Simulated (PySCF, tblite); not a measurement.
# C₅H₁₄AsB: geometry, infrared bands and NMR shifts

Aim: predict the infrared bands and NMR shifts of C₅H₁₄AsB (`CBC(C)(C)C[AsH2]`).

The runs use tblite 0.8.0 and PySCF 2.14.0, with density-fitted response routines of our own; the level of theory stands in each step. All values are computed, except where a source is named. Atoms are numbered from 0 throughout.

## Step 1: The molecule as given

21 atoms, charge 0, multiplicity 1; geometry from: force field or distance geometry start.

Bonds of the start (Å): C0–B1 1.57, B1–C2 1.59, C2–C3 1.49, C2–C4 1.50, C2–C5 1.48, C5–As6 1.99, C0–H7 1.13, C0–H8 1.12, C0–H9 1.11, B1–H10 1.19, C3–H11 1.13, C3–H12 1.13, C3–H13 1.10, C4–H14 1.09, C4–H15 1.13, C4–H16 1.12, C5–H17 1.11, C5–H18 1.10, As6–H19 1.58, As6–H20 1.57.

## Step 2: Relaxing the molecule with GFN2-xTB

Job settings and geometry (Å):

```
{"job": {"kind": "relax", "xc": "GFN2-xTB", "basis": "xTB"}, "charge": 0, "multiplicity": 1}
C     -1.945400     1.661400     0.055300
B     -1.505100     0.272100    -0.527000
C     -0.131000    -0.411200    -0.100100
C     -0.365600    -1.281900     1.089600
C      0.345300    -1.257600    -1.244500
C      0.856800     0.672000     0.111500
As     2.615600    -0.089300     0.637900
H     -3.019000     1.582700     0.391500
H     -1.845300     2.483800    -0.691100
H     -1.396500     1.963400     0.969300
H     -2.176500    -0.252600    -1.354700
H     -0.016600    -2.328400     0.867300
H     -1.477300    -1.343300     1.259200
H      0.188200    -0.966600     1.990500
H     -0.491400    -1.721100    -1.770500
H      0.850600    -0.541700    -1.953900
H      1.112100    -1.988500    -0.894300
H      0.570900     1.413300     0.882500
H      1.039400     1.217200    -0.831800
H      3.585200     0.031300    -0.600500
H      3.196800     0.901900     1.713500
```

On the command line:

```console
$ OMP_NUM_THREADS=1 python probes_run.py task.json out
```

The driver reads the jobs from task.json and runs them one after another.

What it wrote:

```text
step      E/eV     max force
  0    -581.78533    2.542
  1    -582.10671    1.462
  2    -582.28345    0.971
  3    -582.41638    1.015
  4    -582.53184    0.839
  5    -582.59326    0.583
  6    -582.63239    0.506
  7    -582.66065    0.364
  8    -582.68272    0.301
  9    -582.69554    0.241
 10    -582.70467    0.291
 11    -582.71363    0.335
 12    -582.72304    0.332
 13    -582.73203    0.263
 14    -582.73937    0.186
 15    -582.74472    0.160
 16    -582.74856    0.124
 17    -582.75170    0.136
 18    -582.75428    0.101
 19    -582.75653    0.114
 20    -582.75917    0.121
 21    -582.76295    0.137
 22    -582.76807    0.175
 23    -582.77373    0.177
 24    -582.77832    0.137
 25    -582.78109    0.119
 26    -582.78339    0.111
 27    -582.78622    0.147
 28    -582.78900    0.159
 29    -582.79126    0.098
 30    -582.79314    0.097
 31    -582.79525    0.121
 32    -582.79833    0.211
 33    -582.80234    0.238
 34    -582.80602    0.157
 35    -582.80832    0.096
 36    -582.80968    0.099
 37    -582.81124    0.154
 38    -582.81354    0.193
 39    -582.81613    0.161
 40    -582.81875    0.185
 41    -582.82183    0.154
 42    -582.82659    0.185
 43    -582.83000    0.193
 44    -582.83489    0.169
 45    -582.83873    0.196
 46    -582.84271    0.219
 47    -582.84593    0.232
 48    -582.84961    0.168
 49    -582.85444    0.202
 50    -582.85865    0.200
 51    -582.86400    0.213
 52    -582.86894    0.169
 53    -582.87144    0.241
 54    -582.87599    0.160
 55    -582.87973    0.165
 56    -582.88866    0.127
 57    -582.89075    0.107
 58    -582.89294    0.084
 59    -582.89414    0.082
 60    -582.89533    0.083
 61    -582.89661    0.074
 62    -582.89749    0.063
 63    -582.89829    0.067
 64    -582.89907    0.070
 65    -582.89990    0.066
 66    -582.90065    0.060
 67    -582.90125    0.059
 68    -582.90173    0.053
 69    -582.90220    0.061
 70    -582.90270    0.052
 71    -582.90317    0.040
 72    -582.90356    0.043
 73    -582.90390    0.047
 74    -582.90428    0.049
 75    -582.90472    0.043
 76    -582.90518    0.052
 77    -582.90565    0.052
 78    -582.90621    0.060
 79    -582.90690    0.061
 80    -582.90754    0.055
 81    -582.90805    0.048
 82    -582.90844    0.042
 83    -582.90885    0.047
 84    -582.90926    0.039
 85    -582.90957    0.045
 86    -582.90977    0.040
 87    -582.91000    0.035
 88    -582.91028    0.034
 89    -582.91059    0.033
 90    -582.91089    0.036
 91    -582.91121    0.037
 92    -582.91156    0.042
 93    -582.91190    0.034
 94    -582.91216    0.036
 95    -582.91237    0.034
 96    -582.91257    0.028
 97    -582.91277    0.032
 98    -582.91296    0.029
 99    -582.91314    0.034
100    -582.91337    0.035
101    -582.91370    0.035
102    -582.91398    0.028
103    -582.91417    0.032
104    -582.91430    0.038
105    -582.91449    0.041
106    -582.91479    0.039
107    -582.91515    0.039
108    -582.91544    0.039
109    -582.91564    0.036
110    -582.91583    0.032
111    -582.91611    0.035
112    -582.91645    0.042
113    -582.91677    0.040
114    -582.91700    0.032
115    -582.91718    0.031
116    -582.91733    0.031
117    -582.91746    0.028
118    -582.91755    0.024
119    -582.91761    0.015
120    -582.91766    0.012
121    -582.91770    0.018
122    -582.91774    0.019
123    -582.91777    0.015
124    -582.91780    0.010
```

Hardware: 1 thread of Arm Neoverse N1, shared host.

Step by step: (not every step is listed)

| step | energy from step 0 (eV) | largest force (eV/Å) |
| --- | --- | --- |
| 0 | 0.0000 | 2.5417 |
| 1 | -0.3214 | 1.4623 |
| 2 | -0.4981 | 0.9711 |
| 3 | -0.6310 | 1.0153 |
| 4 | -0.7465 | 0.8394 |
| 5 | -0.8079 | 0.5832 |
| 6 | -0.8471 | 0.5058 |
| 7 | -0.8753 | 0.3641 |
| 8 | -0.8974 | 0.3008 |
| 19 | -0.9712 | 0.1137 |
| 30 | -1.0078 | 0.0971 |
| 41 | -1.0365 | 0.1543 |
| 52 | -1.0836 | 0.1695 |
| 63 | -1.1130 | 0.0665 |
| 74 | -1.1189 | 0.0491 |
| 85 | -1.1242 | 0.0448 |
| 96 | -1.1272 | 0.0277 |
| 107 | -1.1298 | 0.0388 |
| 118 | -1.1322 | 0.0237 |
| 119 | -1.1323 | 0.0146 |
| 120 | -1.1323 | 0.0121 |
| 121 | -1.1324 | 0.0185 |
| 122 | -1.1324 | 0.0187 |
| 123 | -1.1324 | 0.0148 |
| 124 | -1.1325 | 0.0095 |

Distances of close pairs at the start and the end, largest changes first:

| bond | before (Å) | after (Å) | change (Å) |
| --- | --- | --- | --- |
| As6–H19 | 1.577 | 1.504 | -0.073 |
| As6–H20 | 1.574 | 1.503 | -0.071 |
| C2–C5 | 1.481 | 1.536 | +0.054 |
| C2–C3 | 1.493 | 1.539 | +0.046 |
| C0–H7 | 1.128 | 1.089 | -0.039 |
| C4–H15 | 1.127 | 1.089 | -0.038 |
| C3–H12 | 1.126 | 1.088 | -0.038 |
| C3–H11 | 1.125 | 1.094 | -0.031 |

The end geometry stands in the next job.

## Step 3: Harmonic vibrations with GFN2-xTB

Job settings and geometry (Å):

```
{"job": {"kind": "ir", "xc": "GFN2-xTB", "basis": "xTB"}, "charge": 0, "multiplicity": 1}
C     -1.988620     1.661881     0.178436
B     -1.462244     0.395502    -0.583416
C     -0.126730    -0.368754    -0.159529
C     -0.478907    -1.239525     1.059314
C      0.390752    -1.287833    -1.270727
C      0.987591     0.610930     0.236411
As     2.722028    -0.247108     0.706401
H     -3.071759     1.657291     0.288281
H     -1.759359     2.540779    -0.427471
H     -1.549554     1.832026     1.158354
H     -2.080924    -0.003113    -1.497414
H      0.412999    -1.778468     1.392772
H     -1.246581    -1.967243     0.803784
H     -0.843875    -0.628807     1.882898
H     -0.386413    -1.972097    -1.602990
H      0.721548    -0.700524    -2.126421
H      1.238968    -1.878225    -0.908579
H      0.678092     1.179482     1.118768
H      1.154031     1.330060    -0.570963
H      3.301719    -0.191601    -0.680256
H      3.378320     1.072291     1.001875
```

What it wrote:

```text
mode    cm-1     km/mol
  1     -43.3      0.13
  2      75.3      1.36
  3      80.3      0.89
  4     142.0      0.13
  5     172.8      1.43
  6     187.6      0.54
  7     194.5      0.62
  8     235.2      0.41
  9     282.3      0.39
 10     334.2      0.49
 11     371.3      0.66
 12     408.6      3.62
 13     434.9      3.77
 14     586.2      8.35
 15     615.5     17.12
 16     667.2     14.92
 17     699.4     17.69
 18     768.0     46.88
 19     822.3    142.99
 20     846.2     48.33
 21     869.8      7.01
 22     925.5     24.67
 23     962.9      0.80
 24     989.0      6.42
 25    1005.6      9.69
 26    1025.0     28.75
 27    1027.1    147.54
 28    1065.7      3.83
 29    1129.8    104.78
 30    1179.4     31.52
 31    1209.9     12.01
 32    1231.5      9.16
 33    1260.6     46.05
 34    1381.3     37.77
 35    1391.3      4.76
 36    1407.7      2.69
 37    1453.2      0.40
 38    1476.4      1.94
 39    1479.1      1.93
 40    1489.8      5.75
 41    1491.0      1.39
 42    1496.1      2.68
 43    1503.8      3.66
 44    1909.3    888.21
 45    1923.7    599.12
 46    2613.6    142.07
 47    2918.9     54.85
 48    2928.9     43.56
 49    2933.6     33.56
 50    2940.5     96.59
 51    2982.8     18.24
 52    3009.4     39.04
 53    3018.9     25.72
 54    3021.2     34.40
 55    3025.2     20.77
 56    3032.2     48.44
 57    3034.8     42.66
```

Hardware: 1 thread of Arm Neoverse N1, shared host.

The strongest bands and the atoms that carry them (share of the mass-weighted mode):

| cm⁻¹ | km/mol | atoms |
| --- | --- | --- |
| 822 | 143.0 | B1 32 %, H8 21 %, H10 19 %, C0 12 % |
| 1027 | 147.5 | H19 48 %, H20 45 % |
| 1130 | 104.8 | H10 25 %, B1 18 % |
| 1909 | 888.2 | H19 80 %, H20 18 % |
| 1924 | 599.1 | H20 80 %, H19 18 % |
| 2614 | 142.1 | H10 92 % |
| 2919 | 54.9 | H18 46 %, H17 44 % |
| 2940 | 96.6 | H11 88 % |

## Step 4: Shielding tensors: PBE0/pcSseg-1

The job, as its differences from that of step 3:

```diff
@@ -1,2 +1,2 @@
-{"job": {"kind": "ir", "xc": "GFN2-xTB", "basis": "xTB"}, "charge": 0, "multiplicity": 1}
+{"job": {"kind": "nmr", "xc": "PBE0", "basis": "pcSseg-1"}, "charge": 0, "multiplicity": 1}
 C     -1.988620     1.661881     0.178436
```

With the program's defaults for keys left out, this is: GIAO PBE0/pcSseg-1 NMR shielding, non-relativistic, gas phase.

What it wrote:

```text
coarse grid: 73024 points
cycle   1  E = -2458.7688839440  dE = -4.361e-01  |g| = 8.086e-01  |ddm| = 3.943e+00
cycle   2  E = -2458.7484836343  dE =  2.040e-02  |g| = 7.206e-01  |ddm| = 9.931e-01
cycle   3  E = -2458.8358461786  dE = -8.736e-02  |g| = 1.442e-01  |ddm| = 7.273e-01
cycle   4  E = -2458.8408303323  dE = -4.984e-03  |g| = 4.820e-02  |ddm| = 2.009e-01
cycle   5  E = -2458.8413906947  dE = -5.604e-04  |g| = 7.344e-03  |ddm| = 4.844e-02
cycle   6  E = -2458.8414045913  dE = -1.390e-05  |g| = 1.401e-03  |ddm| = 8.803e-03
cycle   7  E = -2458.8414049507  dE = -3.594e-07  |g| = 6.180e-04  |ddm| = 1.588e-03
final grid: 155536 points
cycle   8  E = -2458.8412235310  dE = -1.680e-07  |g| = 8.637e-04  |ddm| = 4.413e-03
cycle   9  E = -2458.8412233986  dE =  1.325e-07  |g| = 1.150e-03  |ddm| = 1.804e-03
cycle  10  E = -2458.8412237134  dE = -3.149e-07  |g| = 5.052e-05  |ddm| = 9.877e-04
cycle  11  E = -2458.8412237140  dE = -5.602e-10  |g| = 1.954e-05  |ddm| = 6.272e-05
converged SCF energy = -2458.8412237140

GIAO shielding tensors (ppm)
atom      isotropic    diamagn.    paramagn.     s11        s22        s33       span
  0 C      174.196     253.100     -78.904    147.692    180.147    194.748     47.056
  1 B        9.316     191.649    -182.333    -63.250    -20.411    111.610    174.860
  2 C      155.293     246.648     -91.355    138.813    153.595    173.470     34.657
  3 C      165.784     248.774     -82.990    143.348    165.254    188.749     45.401
  4 C      155.746     248.619     -92.873    136.493    152.479    178.266     41.773
  5 C      159.190     250.147     -90.958    134.862    158.039    184.668     49.807
  6 As    1773.164    2874.563   -1101.399   1593.842   1782.752   1942.899    349.057
  7 H       30.460      28.864       1.596     26.771     27.607     37.001     10.229
  8 H       31.230      29.879       1.351     26.506     29.763     37.421     10.915
  9 H       30.473      33.130      -2.656     26.193     32.304     32.923      6.730
 10 H       23.977      31.651      -7.674     17.976     25.897     28.058     10.082
 11 H       29.805      30.841      -1.036     24.840     31.029     33.546      8.706
 12 H       31.104      31.143      -0.039     26.654     28.234     38.424     11.770
 13 H       31.209      31.979      -0.771     26.651     29.001     37.976     11.325
 14 H       30.329      31.306      -0.977     26.189     27.358     37.439     11.250
 15 H       30.528      31.932      -1.405     26.356     27.969     37.258     10.902
 16 H       30.701      31.837      -1.136     25.193     32.992     33.918      8.724
 17 H       29.989      33.949      -3.961     22.591     29.949     37.426     14.835
 18 H       29.418      33.569      -4.151     22.367     30.170     35.718     13.350
 19 H       28.921      29.760      -0.839     20.957     25.318     40.488     19.531
 20 H       29.074      29.107      -0.033     21.612     24.363     41.247     19.635
```

Run time: 80 s. Hardware: 1 thread of Arm Neoverse N1, shared host; peak memory 1.1 GiB.

Shifts follow as δ = σ(reference) − σ, with reference shieldings (ppm) from runs at the same level and on the same kind of geometry: ¹H TMS 31.72, ¹³C TMS 186.9, ¹¹B BF3·OEt2 100.1, ⁷⁵As AsH3 1989. The references are single molecules in the gas phase. Shifts against hydride references such as AlH4− lie on their own scale. Atoms listed in one row are averaged.

| atoms | environment | σ (ppm) | δ (ppm) |
| --- | --- | --- | --- |
| C2 | fully substituted sp3 carbon bonded to B | 155.3 | 31.6 |
| C5 | sp3 CH2 bonded to As | 159.2 | 27.7 |
| C3, C4 | methyl carbon | 160.8 | 26.2 |
| C0 | methyl carbon bonded to B | 174.2 | 12.7 |
| H10 | hydrogen on a boron bonded to 2 C | 23.98 | 7.74 |
| H19, H20 | hydrogen on an arsenic bonded to C | 29.00 | 2.72 |
| H17, H18 | hydrogen on an sp3 CH2 bonded to As | 29.70 | 2.01 |
| H11, H12, H13, H14, H15, H16 | hydrogen on a methyl carbon | 30.61 | 1.10 |
| H7, H8, H9 | hydrogen on a methyl carbon bonded to B | 30.72 | 1.00 |
| B1 | boron bonded to 2 C, H | 9.3 | 90.8 |
| As6 | arsenic bonded to C, 2 H | 1773 | 216 |

The run also stored atomic charges by several schemes (e):

| atoms | Mulliken | IAO | Hirshfeld | ESP fit |
| --- | --- | --- | --- | --- |
| C0 | -0.52 | -0.58 | -0.19 | -0.73 |
| B1 | 0.38 | 0.21 | 0.19 | 0.36 |
| C2 | -0.67 | -0.08 | -0.05 | 0.53 |
| C3, C4 | -0.17 | -0.40 | -0.12 | -0.41 |
| C5 | -0.29 | -0.41 | -0.11 | -0.26 |
| As6 | -0.03 | 0.19 | 0.13 | -0.22 |

Mayer bond orders: C0–B1 1.08, B1–C2 0.90, C2–C3 1.00, C2–C4 1.01, C2–C5 1.00, C5–As6 1.00.

## Step 5: What came out

| quantity | value |
| --- | --- |
| strongest single infrared mode (GFN2-xTB) | 1909 cm⁻¹, 888 km/mol |
| zero-point energy (GFN2-xTB) | 108.2 kcal/mol |
| ¹³C shifts against TMS (PBE0/pcSseg-1, means over atoms taken as alike) | 31.6, 27.7, 26.2, 12.7 ppm |
| ¹H shifts against TMS (PBE0/pcSseg-1, means over atoms taken as alike) | 7.74, 2.72, 2.01, 1.10, 1.00 ppm |
| ¹¹B shifts against BF3·OEt2 (PBE0/pcSseg-1) | 90.8 ppm |
| ⁷⁵As shifts against AsH3 (PBE0/pcSseg-1) | 216 ppm |

The optimisation took 124 steps and gained 1.132 eV; among the close pairs (by a distance rule), As6–H19 changed most, from 1.577 to 1.504 Å. The lowest mode is imaginary (43i cm⁻¹), so the xTB geometry is not a minimum. The strongest single mode, at 1909 cm⁻¹, moves mainly H19. Unscaled tight-binding wavenumbers are off by several per cent, some by more. Its intensities can rank the bands wrongly. At PBE0/pcSseg-1: The largest span, 349 ppm, is at As6, where the paramagnetic term is -1101 ppm. Spin-orbit coupling is left out, which matters for shieldings and couplings at and beside the heavy atoms.
